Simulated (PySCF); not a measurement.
# SnH4 (SMILES [SnH4]) at B3LYP/def2-SVPD (core potential)

Aim: the vertical singlet–triplet gap of SnH4 at B3LYP/def2-SVPD (core potential), from 2 runs. 

Program for the calculation: PySCF 2.14.0.

6 further runs of the same task are left out: 6 set aside as unsound or not needed.

## Step 1: Starting point

The species is SnH4 (5 atoms), meant as a singlet with charge 0. As SMILES, `[SnH4]`. The shape is that of a PBE0-D4/def2-TZVP optimisation.

Bond lengths: Sn1–H2 1.704 Å, Sn1–H3 1.704 Å, Sn1–H4 1.704 Å, Sn1–H5 1.704 Å. Angles: H2–Sn1–H3 109.5°, H2–Sn1–H4 109.5°, H2–Sn1–H5 109.5°, H3–Sn1–H4 109.5°, H3–Sn1–H5 109.5°, H4–Sn1–H5 109.5°.

## Step 2: A single-point energy at B3LYP/def2-SVPD (core potential)

Input file input.py:

```python
from pyscf import gto, dft

mol = gto.Mole()
mol.atom = '''
Sn     0.000030     0.000010     0.000040
H      0.823920    -0.853480     1.222940
H     -1.563610     0.403420     0.543140
H     -0.116810    -0.974610    -1.392490
H      0.856470     1.424640    -0.373640
'''
mol.spin = 0
mol.charge = 0
mol.max_memory = 1860
mol.ecp = {'Sn': 'def2-svp'}
mol.basis = 'def2-svpd'
mol.verbose = 3
mol.build()

calc0 = dft.RKS(mol)
calc0.xc = 'b3lyp'
calc0.grids.level = 5
calc0.conv_tol = 1e-10
calc0.kernel()
if not calc0.converged:
    calc0 = calc0.newton().run(calc0.mo_coeff, calc0.mo_occ)

etot = calc0.e_tot
print('Final energy', etot)
```

Command:

```console
OMP_NUM_THREADS=1 python input.py
```

What it wrote:

```text
converged SCF energy = -216.735004065209
Final energy -216.73500406520913
```

Wall time 6 s (1 thread of Arm Neoverse V2, shared host); peak memory 0.32 GiB.

## Step 3: The triplet

Input file calc.py:

```python
from pyscf import gto, dft

mol = gto.Mole()
mol.atom = '''
Sn     0.000057     0.000019     0.000076
H      1.556983    -1.612843     2.311022
H     -2.954795     0.762353     1.026386
H     -0.220739    -1.841746    -2.631425
H      1.618494     2.692179    -0.706077
'''
mol.basis = 'def2-svpd'
mol.unit = 'bohr'
mol.spin = 2
mol.verbose = 3
mol.ecp = {'Sn': 'def2-svp'}
mol.max_memory = 1860
mol.build()

mf = dft.UKS(mol, xc='b3lyp')
mf.grids.level = 5
mf.conv_tol = 1e-10
mf.kernel()
if not mf.converged:
    mf = mf.newton().run(mf.mo_coeff, mf.mo_occ)

e_tot = mf.e_tot
print('E(%s) = %.9f' % ('B3LYP', e_tot))
```

Command:

```console
OMP_NUM_THREADS=1 python calc.py
```

What it wrote:

```text
WARN: HOMO -0.517904531027197 >= LUMO -0.914166024899392

WARN: HOMO 0.0326682743317237 >= LUMO -0.129845226681913

WARN: HOMO -0.078695810498064 >= LUMO -0.300701344272624

WARN: HOMO -0.0873067164295245 >= LUMO -0.296922569056743

WARN: HOMO -0.0873857088679584 >= LUMO -0.297004821893251

WARN: HOMO -0.0876622450336111 >= LUMO -0.29748480170265

WARN: HOMO -0.0876615139389774 >= LUMO -0.297148567898619

WARN: HOMO -0.0876345681159822 >= LUMO -0.297023230988538

WARN: HOMO -0.0876290382869929 >= LUMO -0.296979763973859

WARN: HOMO -0.0876225387519387 >= LUMO -0.29698972429706

WARN: HOMO -0.0876300426235428 >= LUMO -0.296997181016021

WARN: HOMO -0.087667289672817 >= LUMO -0.297001726226998

WARN: HOMO -0.0876163888604173 >= LUMO -0.296995052229917

WARN: HOMO -0.0875939014581775 >= LUMO -0.297016767674086

WARN: HOMO -0.0876040045379032 >= LUMO -0.297007545764444

WARN: HOMO -0.0876029878943552 >= LUMO -0.297009647020839

WARN: HOMO -0.0876021085826801 >= LUMO -0.297010650453069

WARN: HOMO -0.0876009751827764 >= LUMO -0.297011676826277

WARN: HOMO -0.0876015083706587 >= LUMO -0.297009856890095

WARN: HOMO -0.0876015078502519 >= LUMO -0.297011038798236

WARN: HOMO -0.0876015817743756 >= LUMO -0.297011189012834

converged SCF energy = -216.469159132127  <S^2> = 2.0170977  2S+1 = 3.0113769
E(B3LYP) = -216.469159132
```

Wall time 17 s (1 thread of Arm Neoverse V2, shared host); peak memory 0.33 GiB.

## Step 4: Results

Level: B3LYP/def2-SVPD (core potential).

```
                                        quantity          value
                           singlet: total energy  -216.73500 Eh
                          singlet: dipole moment         0.00 D
                            singlet: HOMO energy       -8.97 eV
                            singlet: LUMO energy       -0.37 eV
                          singlet: HOMO–LUMO gap        8.60 eV
                           triplet: total energy  -216.46916 Eh
                          triplet: dipole moment         0.00 D
     triplet: HOMO energy (highest over α and β)       -2.38 eV
                                   triplet: ⟨S²⟩          2.017
vertical energy of the triplet above the singlet       7.234 eV
```

**Reading.** At this shape the triplet lies 7.23 eV (167 kcal/mol) above the singlet. Mulliken charges (singlet) run from -0.18 on Sn1 to +0.04 on H2; in a basis this large or diffuse they mean little.
